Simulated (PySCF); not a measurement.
# C4H9NSi2: a tour of settings, part 3 of 3

PySCF 2.14.0. Atoms count from 0. The steps go on from the part before.

### Step 6. Indirect couplings: KT3/pcseg-1

Job settings and geometry (Å):

```
{"job": {"kind": "j", "xc": "KT3", "basis": "pcseg-1", "scf": {"guess": "random", "max_cycle": 98}}, "charge": 0, "multiplicity": 1}
N     -1.911411    -0.836119     2.231016
C     -1.638097    -0.569713     1.150547
C     -1.261769    -0.212293    -0.179345
C     -0.127782    -1.123868    -0.676306
C      1.161481    -0.892121     0.112566
Si     1.581192     0.977835     0.114233
Si    -0.623615     1.623325    -0.177581
H     -2.142941    -0.331374    -0.816263
H      0.045484    -0.915241    -1.736267
H     -0.433228    -2.172079    -0.593977
H      1.959834    -1.504536    -0.307001
H      1.009814    -1.234147     1.138732
H      2.265077     1.355416     1.353146
H      2.481793     1.290568    -1.004198
H     -1.024092     2.187744    -1.474620
H     -1.349340     2.365545     0.853907
```

With the program's defaults for keys left out, this is: KT3/pcseg-1 indirect spin-spin coupling, non-relativistic, gas phase.

The log of the run:

```text
start from random orthonormal orbitals
final grid: 128024 points
cycle   1  E = -693.5021674973  dE = -4.534e+02  |g| = 9.940e+00  |ddm| = 2.731e+02
cycle   2  E = -485.5420618693  dE =  2.080e+02  |g| = 1.532e+01  |ddm| = 6.744e+01
cycle   3  E = -773.9664322732  dE = -2.884e+02  |g| = 6.059e+00  |ddm| = 5.304e+01
cycle   4  E = -769.7129360812  dE =  4.253e+00  |g| = 6.314e+00  |ddm| = 4.780e+01
cycle   5  E = -789.3716528447  dE = -1.966e+01  |g| = 4.413e+00  |ddm| = 4.580e+01
cycle   6  E = -798.3260232843  dE = -8.954e+00  |g| = 1.819e+00  |ddm| = 9.344e+00
cycle   7  E = -798.6971683776  dE = -3.711e-01  |g| = 1.665e+00  |ddm| = 5.273e+00
cycle   8  E = -799.2454337475  dE = -5.483e-01  |g| = 9.452e-01  |ddm| = 2.289e+00
cycle   9  E = -799.3392542750  dE = -9.382e-02  |g| = 8.111e-01  |ddm| = 1.304e+00
cycle  10  E = -799.4874422849  dE = -1.482e-01  |g| = 2.230e-01  |ddm| = 6.988e-01
cycle  11  E = -799.4987025961  dE = -1.126e-02  |g| = 1.358e-01  |ddm| = 4.215e-01
cycle  12  E = -799.5033268783  dE = -4.624e-03  |g| = 4.975e-02  |ddm| = 2.168e-01
cycle  13  E = -799.5039857796  dE = -6.589e-04  |g| = 7.683e-03  |ddm| = 6.307e-02
cycle  14  E = -799.5040031213  dE = -1.734e-05  |g| = 1.938e-03  |ddm| = 1.445e-02
cycle  15  E = -799.5040046445  dE = -1.523e-06  |g| = 4.347e-04  |ddm| = 4.297e-03
cycle  16  E = -799.5040046942  dE = -4.962e-08  |g| = 1.561e-04  |ddm| = 6.320e-04
cycle  17  E = -799.5040047004  dE = -6.289e-09  |g| = 3.807e-05  |ddm| = 2.038e-04
cycle  18  E = -799.5040047000  dE =  4.059e-10  |g| = 5.822e-05  |ddm| = 1.059e-04
cycle  19  E = -799.5040047009  dE = -8.481e-10  |g| = 3.196e-06  |ddm| = 6.023e-05
converged SCF energy = -799.5040047009

Indirect spin-spin couplings (Hz)
  i      j    bonds     total        FC       PSO       DSO        SD
  0 N    1 C    1    -22.425   -18.796     1.524    -0.027    -5.127
  0 N    2 C    2      4.295     3.818     0.531     0.057    -0.111
  0 N    3 C    3     -1.346    -1.364     0.034     0.024    -0.040
  0 N    6 Si   3      1.945     1.871    -0.063    -0.014     0.152
  0 N    7 H    3     -2.888    -2.895    -0.220     0.188     0.039
  0 N    8 H    4     -0.380    -0.406    -0.167     0.172     0.021
  0 N   14 H    4     -0.334    -0.407    -0.079     0.141     0.011
  1 C    2 C    1     59.216    60.863    -1.968     0.321         -
  1 C    3 C    2     -3.668    -3.635    -0.111     0.078         -
  1 C    4 C    3      0.551     0.508    -0.021     0.064         -
  1 C    5 Si   3      0.308     0.289     0.011    -0.009     0.017
  1 C    6 Si   2      3.181     2.973     0.083    -0.044     0.168
  1 C    7 H    2     -9.855    -9.800    -0.169     0.114         -
  1 C    8 H    3     11.181    11.238     0.259    -0.316         -
  1 C    9 H    3      3.757     3.595    -0.087     0.248         -
  1 C   10 H    4     -0.384    -0.338     0.163    -0.209         -
  1 C   11 H    4     -0.171    -0.385    -0.255     0.469         -
  1 C   13 H    4     -0.275    -0.101     0.090    -0.264         -
  1 C   14 H    3      3.719     3.896     0.082    -0.260         -
  1 C   15 H    3      2.358     2.221    -0.120     0.257         -
  2 C    3 C    1     36.301    36.297    -0.273     0.277         -
  2 C    4 C    2      1.125     1.324    -0.259     0.061         -
  2 C    5 Si   2     -4.582    -4.703     0.140    -0.021     0.002
  2 C    6 Si   1    -39.303   -38.105     0.592    -0.127    -1.663
  2 C    7 H    1    149.727   147.815     0.760     1.151         -
  2 C    8 H    2     -0.159    -0.351     0.098     0.093         -
  2 C    9 H    2     -2.073    -2.232     0.134     0.024         -
  2 C   10 H    3     11.449    11.550     0.235    -0.336         -
  2 C   11 H    3      1.172     1.077    -0.025     0.121         -
  2 C   12 H    3      1.583     1.770     0.043    -0.229         -
  2 C   13 H    3      0.994     1.160     0.057    -0.223         -
  2 C   14 H    2      1.167     1.247    -0.081    -0.000         -
  2 C   15 H    2     -0.289    -0.176    -0.050    -0.063         -
  3 C    4 C    1     36.266    36.450    -0.425     0.241         -
  3 C    5 Si   2     -1.459    -1.781     0.265    -0.020     0.077
  3 C    6 Si   2     -3.274    -3.497     0.192    -0.023     0.055
  3 C    7 H    2     -2.925    -3.102     0.178    -0.001         -
  3 C    8 H    1    142.269   140.772     0.507     0.990         -
  3 C    9 H    1    145.747   144.403     0.394     0.951         -
  3 C   10 H    2     -1.138    -1.270     0.173    -0.041         -
  3 C   11 H    2     -4.096    -4.200     0.086     0.019         -
  3 C   12 H    3      5.318     5.565     0.098    -0.344         -
  3 C   13 H    3     -0.031     0.064     0.013    -0.108         -
  3 C   14 H    3     -0.164    -0.107     0.024    -0.081         -
  3 C   15 H    3      4.418     4.657     0.114    -0.352         -
  4 C    5 Si   1    -45.619   -45.264     1.319    -0.104    -1.571
  4 C    6 Si   2     -4.366    -4.516     0.166    -0.012    -0.004
  4 C    7 H    3      8.412     8.519     0.262    -0.368         -
  4 C    8 H    2     -2.555    -2.664     0.130    -0.021         -
  4 C    9 H    2     -1.613    -1.741     0.187    -0.058         -
  4 C   10 H    1    139.287   137.480     0.905     0.902         -
  4 C   11 H    1    136.262   134.466     0.826     0.970         -
  4 C   12 H    2      1.221     1.389    -0.020    -0.147         -
  4 C   13 H    2      0.912     1.080    -0.030    -0.138         -
  4 C   14 H    3      0.858     1.025     0.083    -0.249         -
  4 C   15 H    3      1.621     1.812     0.071    -0.262         -
  5 Si   6 Si   1     76.146    76.343    -1.992     0.046     1.749
  5 Si   7 H    3     -3.841    -4.001    -0.121     0.248     0.033
  5 Si   8 H    3     -1.047    -1.149     0.092    -0.035     0.043
  5 Si   9 H    3    -13.631   -13.682    -0.165     0.270    -0.054
  5 Si  10 H    2      3.985     3.751     0.347     0.094    -0.207
  5 Si  11 H    2      3.879     3.650     0.344     0.041    -0.156
  5 Si  12 H    1   -210.746  -210.719     0.863    -0.256    -0.634
  5 Si  13 H    1   -200.492  -200.462     0.837    -0.262    -0.604
  5 Si  14 H    2     -3.683    -3.827     0.016     0.165    -0.038
  5 Si  15 H    2     -6.704    -6.867     0.039     0.183    -0.058
  6 Si   7 H    2      6.020     5.778     0.354     0.048    -0.161
  6 Si   8 H    3     -0.492    -0.553     0.076    -0.050     0.036
  6 Si   9 H    3    -10.041   -10.103    -0.165     0.272    -0.046
  6 Si  10 H    3     -6.045    -6.213    -0.118     0.251     0.035
  6 Si  11 H    3      0.940     0.827    -0.009     0.079     0.043
  6 Si  12 H    2     -5.865    -5.979     0.024     0.163    -0.073
  6 Si  13 H    2     -3.923    -4.020     0.015     0.140    -0.058
  6 Si  14 H    1   -195.199  -195.354     1.038    -0.276    -0.608
  6 Si  15 H    1   -214.239  -214.340     1.040    -0.279    -0.660
  7 H    8 H    3      4.070     3.723     0.107     0.240         -
  7 H    9 H    3      1.151     1.006     0.309    -0.165         -
  7 H   10 H    4      0.875     1.306     1.172    -1.602         -
  7 H   11 H    4     -1.131    -0.709     1.085    -1.507         -
  7 H   12 H    4     -1.158    -0.327     0.713    -1.544         -
  7 H   14 H    3      4.069     3.743    -0.195     0.521         -
  7 H   15 H    3     -0.414     0.034     0.375    -0.823         -
  8 H    9 H    2    -14.226   -14.082     1.694    -1.838         -
  8 H   10 H    3      3.331     3.107     0.213     0.011         -
  8 H   11 H    3     13.967    14.705     1.754    -2.492         -
  8 H   12 H    4     -1.365    -0.306     0.592    -1.651         -
  8 H   14 H    4      0.235    -0.051    -0.327     0.613         -
  8 H   15 H    4     -1.118    -0.083     0.593    -1.628         -
  9 H   10 H    3      1.318     1.230     0.320    -0.231         -
  9 H   11 H    3      4.653     4.411     0.085     0.157         -
  9 H   12 H    4      1.488     2.155     0.730    -1.397         -
  9 H   13 H    4     -1.503    -0.980     0.720    -1.243         -
  9 H   14 H    4     -1.373    -0.896     0.734    -1.211         -
  9 H   15 H    4      1.536     2.227     0.795    -1.485         -
 10 H   11 H    2    -15.525   -15.576     1.846    -1.795         -
 10 H   12 H    3     -0.500     0.092     0.433    -1.025         -
 10 H   13 H    3      3.951     3.853    -0.052     0.150         -
 10 H   14 H    4      0.398     0.988     0.551    -1.141         -
 10 H   15 H    4     -1.004    -0.163     0.705    -1.546         -
 11 H   12 H    3      4.172     3.994    -0.170     0.347         -
 11 H   13 H    3      6.082     7.275     0.803    -1.996         -
 11 H   14 H    4     -1.229    -0.349     0.641    -1.521         -
 11 H   15 H    4     -0.374     0.014     0.206    -0.594         -
 12 H   13 H    2     -3.069    -1.762     0.484    -1.791         -
 12 H   14 H    3      4.860     6.105     0.385    -1.630         -
 12 H   15 H    3     -0.259    -0.008     0.043    -0.294         -
 13 H   14 H    3      1.219     1.340     0.012    -0.134         -
 13 H   15 H    3      4.594     5.805     0.368    -1.579         -
 14 H   15 H    2     -3.417    -2.175     0.426    -1.669         -
```

Wall time 38 s (1 thread of Arm Neoverse V2, shared host).

Despite a poor start guess, the SCF converged in 19 cycles.

The basis is not made for couplings: without tight functions at the nuclei these values are rough.

In short: J(Si6,H15) -214.2 Hz, J(Si5,H12) -210.7 Hz, J(Si5,H13) -200.5 Hz.

### Step 7. Side by side: NMR shifts

Shifts (ppm) of some atoms, chosen among heavy atoms and hydrogens apart, with basis size and wall time:

```csv
run,C1,C3,H10,H8,N0,Si6,Si5,functions,time
PBE0/pcSseg-1,126.8,32.1,1.46,1.27,300.6,-57.6,-73.0,178,28 s
PBE0/pcSseg-0,135.6,33.5,1.25,1.07,305.9,-97.1,-109.7,89,9 s
```

### Step 8. Side by side: spin-spin couplings

Couplings (Hz), with basis size and wall time:

```csv
run,Si6–H15,Si5–H12,Si5–H13,Si6–H14,C2–H7,C3–H9,C3–H8,functions,time
B97-2/6-311G**,-193.6,-188.2,-178.0,-175.1,123.1,123.6,116.9,196,49 s
KT3/pcseg-1,-214.2,-210.7,-200.5,-195.2,149.7,145.7,142.3,151,38 s
```

### Step 9. Results

The summary covers parts 1 to 3.

| quantity | value |
| --- | --- |
| 13C shifts against TMS (PBE0/pcSseg-1) | 126.8, 32.1, 14.1, 11.1 ppm |
| 1H shifts against TMS (PBE0/pcSseg-1) | 4.13, 4.07, 4.06, 3.86, 2.56, 2.43, 1.46, 1.45, 1.27 ppm |
| 15N shifts against NH3 (PBE0/pcSseg-1) | 300.6 ppm |
| 29Si shifts against TMS (PBE0/pcSseg-1) | -57.6, -73.0 ppm |
| potential on the surface of density 0.002 e/bohr³, 1st and 99th percentile | -1.86 V and 1.29 V |
| lowest singlet (PBE0/def2-SVPD) | 6.38 eV (194 nm), f = 0.007 |
| brightest single state of those computed | state 5, 7.32 eV, f = 0.101 |
| lowest triplet | 5.71 eV |
| largest coupling of the table (B97-2/6-311G**) | 1J(Si,H) Si6–H15, -193.6 Hz |
| range of the shift of Si6 | -97.1 to -57.6 ppm |
| range of J(Si6,H15), mean over like pairs | -214.2 to -193.6 Hz |

In words: Single values in the summary come from the first sound run of each kind (PBE0/pcSseg-1; PBE0/def2-SVPD; B97-2/6-311G**), which need not be the best level. At PBE0/pcSseg-1: The widest tensor belongs to N0: span 492 ppm, with a paramagnetic part of -374 ppm. At PBE0/pcSseg-1, counted by nearest atom on the grid, the HOMO lies on Si5, Si6 about 19 % each; N0 14 %, the LUMO on Si6 19 %; Si5 13 %. The first singlet state (HOMO→LUMO+1 0.61, HOMO→LUMO 0.35) lies at 6.38 eV and is weak; of the 6 states computed, the strongest absorption comes from state 5 at 7.32 eV. The lowest triplet lies 0.67 eV below the lowest singlet (triplets in Tamm-Dancoff, singlets in full TDDFT). In the run at B97-2/6-311G**, the largest coupling of the table is Si6–H15, -193.6 Hz, of which the Fermi-contact term gives -193.9 Hz. Couplings across rotatable bonds belong to this one conformer; where others are populated, the observed values are averages. In ppm, Si6 moves most: its shift spreads over 39.4 ppm, from -97.1 (PBE0/pcSseg-0) to -57.6 (PBE0/pcSseg-1). The coupling Si6–H15, as a mean over pairs of its kind, runs from -214.2 Hz (KT3/pcseg-1) to -193.6 Hz (B97-2/6-311G**). Couplings from bases without tight functions are rough.
